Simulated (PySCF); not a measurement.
# AgI (SMILES [Ag][I]): levels of theory compared

Wanted: a comparison of 3 runs (HF/STO-3G, M06-2X/def2-TZVPPD, SCS-MP2/def2-TZVPPD) of AgI. The job is set up through a Python script.

The results are computed with PySCF 2.14.0.

3 further runs of the same task are left out: 3 set aside as unsound or not needed. Runs told in other sessions of the task aren't counted.

### 1 The molecule

The species is AgI (2 atoms), meant as a singlet with charge 0. As SMILES, `[Ag][I]`. The Ag1–I2 distance was set to 5.598 Å, away from the relaxed value.

### 2 A single-point energy at HF/STO-3G (run 1)

Contents of calc.py:

```python
from pyscf import gto

mol = gto.M(
    atom='''
Ag   0.000000   0.000000  -3.053579
I    0.000000   0.000000   2.544621
''',
    verbose=3,
    charge=0,
    max_memory=1860,
    basis='sto-3g',
)

mf = mol.RHF()
mf.conv_tol = 1e-10
mf.kernel()
if not mf.converged:
    mf = mf.newton().run(mf.mo_coeff, mf.mo_occ)

e_final = mf.e_tot
print(f'total energy: {e_final:.8f} hartree')
```

Command:

```console
$ OMP_NUM_THREADS=1 python calc.py
```

What it wrote:

```text
SCF not converged.
SCF energy = -11996.9539299989
converged SCF energy = -11996.9539624852
total energy: -11996.95396249 hartree
```

Run time: 2.2 s. Hardware: 1 thread of Intel Xeon Platinum 8175M at 2.50GHz (Skylake/Cascade Lake), shared host; peak memory 0.13 GiB.

### 3 A single-point energy at M06-2X/def2-TZVPPD (core potential) (run 2)

Contents of start.xyz:

```xyz
2

Ag     0.000000     0.000000    -3.053579
I      0.000000     0.000000     2.544621
```

Contents of input.py:

```python
from pyscf import gto, dft

system = gto.Mole()
system.atom = 'start.xyz'
system.verbose = 4
system.max_memory = 1860
system.basis = 'def2-tzvppd'
system.ecp = 'def2-svp'
system.build()

mf = dft.RKS(system, xc='m06-2x')
mf.grids.level = 5
mf.conv_tol = 1e-10
mf.kernel()
if not mf.converged:
    mf = mf.newton().run(mf.mo_coeff, mf.mo_occ)

etot = mf.e_tot
print('E(%s) = %.9f' % ('M06-2X', etot))
```

Command:

```console
$ OMP_NUM_THREADS=1 python input.py
```

What it wrote:

```text
PySCF version 2.14.0

[... 56 lines left out ...]
WARN: HOMO -0.105655382122463 == LUMO -0.105655382122451
[... 11 lines left out ...]
WARN: HOMO -0.199044387964279 == LUMO -0.19882790106541
[... 34 lines left out ...]
converged SCF energy = -444.480337238197
E(M06-2X) = -444.480337238
```

Run time: 54 s. Hardware: 1 thread of Intel Xeon Platinum 8175M at 2.50GHz (Skylake/Cascade Lake), shared host; peak memory 0.66 GiB.

### 4 The energy at SCS-MP2/def2-TZVPPD (core potential) (run 3)

Contents of input.py:

```python
from pyscf import gto, scf, mp

molecule = gto.Mole()
molecule.atom = 'Ag 0.000000 0.000000 -3.053579; I 0.000000 0.000000 2.544621'
molecule.max_memory = 1860
molecule.charge = 0
molecule.ecp = 'def2-svp'
molecule.verbose = 3
molecule.basis = 'def2-tzvppd'
molecule.build()

calc0 = scf.RHF(molecule)
calc0.conv_tol = 1e-10
calc0.kernel()
if not calc0.converged:
    calc0 = calc0.newton().run(calc0.mo_coeff, calc0.mo_occ)

pt = mp.MP2(calc0, frozen=4).run()
e_tot = calc0.e_tot + 1.2 * pt.e_corr_os + pt.e_corr_ss / 3
print('Final energy', e_tot)
```

Command:

```console
$ OMP_NUM_THREADS=1 python input.py
```

What it wrote:

```text
converged SCF energy = -442.728305664864
E(RMP2) = -443.856182106168  E_corr = -1.12787644130381
E(SCS-RMP2) = -443.743667182155  E_corr = -1.01536151729053
Final energy -443.74366718215475
```

It took 8.4 s on 1 thread of Intel Xeon Platinum 8175M at 2.50GHz (Skylake/Cascade Lake), shared host; peak memory 0.39 GiB.

### 5 The series

```csv
run,level,core potential,integration grid,energy (Eh),dipole moment (D) of the reference,HOMO energy (eV),LUMO energy (eV),wall time
1,HF/STO-3G,–,–,-11996.953962,17.09,-2.36,0.38,2.2 s
2,M06-2X/def2-TZVPPD (core potential),def2-svp,5,-444.480337,12.92,-6.54,-4.91,54 s
3,SCS-MP2/def2-TZVPPD (core potential),def2-svp,–,-443.743667,21.70,-6.41,-3.28,8.4 s
```

### 6 Summary of results

| quantity | value |
| --- | --- |
| run 3: total energy | -443.74367 Eh |
| run 3: dipole moment (Hartree–Fock density) | 21.70 D |
| run 3: HOMO energy (Hartree–Fock orbitals) | -6.41 eV |
| run 3: LUMO energy (Hartree–Fock orbitals) | -3.28 eV |
| run 3: HOMO–LUMO gap (Hartree–Fock orbitals) | 3.13 eV |
| run 3: correlation energy (4 core orbitals frozen) | -1015.4 mEh |

**Reading.** Some runs of one species differ in core potentials or relativity; totals across that change don't compare. In run 1 the basis is minimal, so the values are rough. In all runs a closed-shell determinant meets a far-stretched bond; if it breaks into open shells, such a determinant describes it badly, and no broken-symmetry solution was shown. In run 1 relativity is left out where basis or elements ask for it. All runs together took 65 s, the longest 54 s.
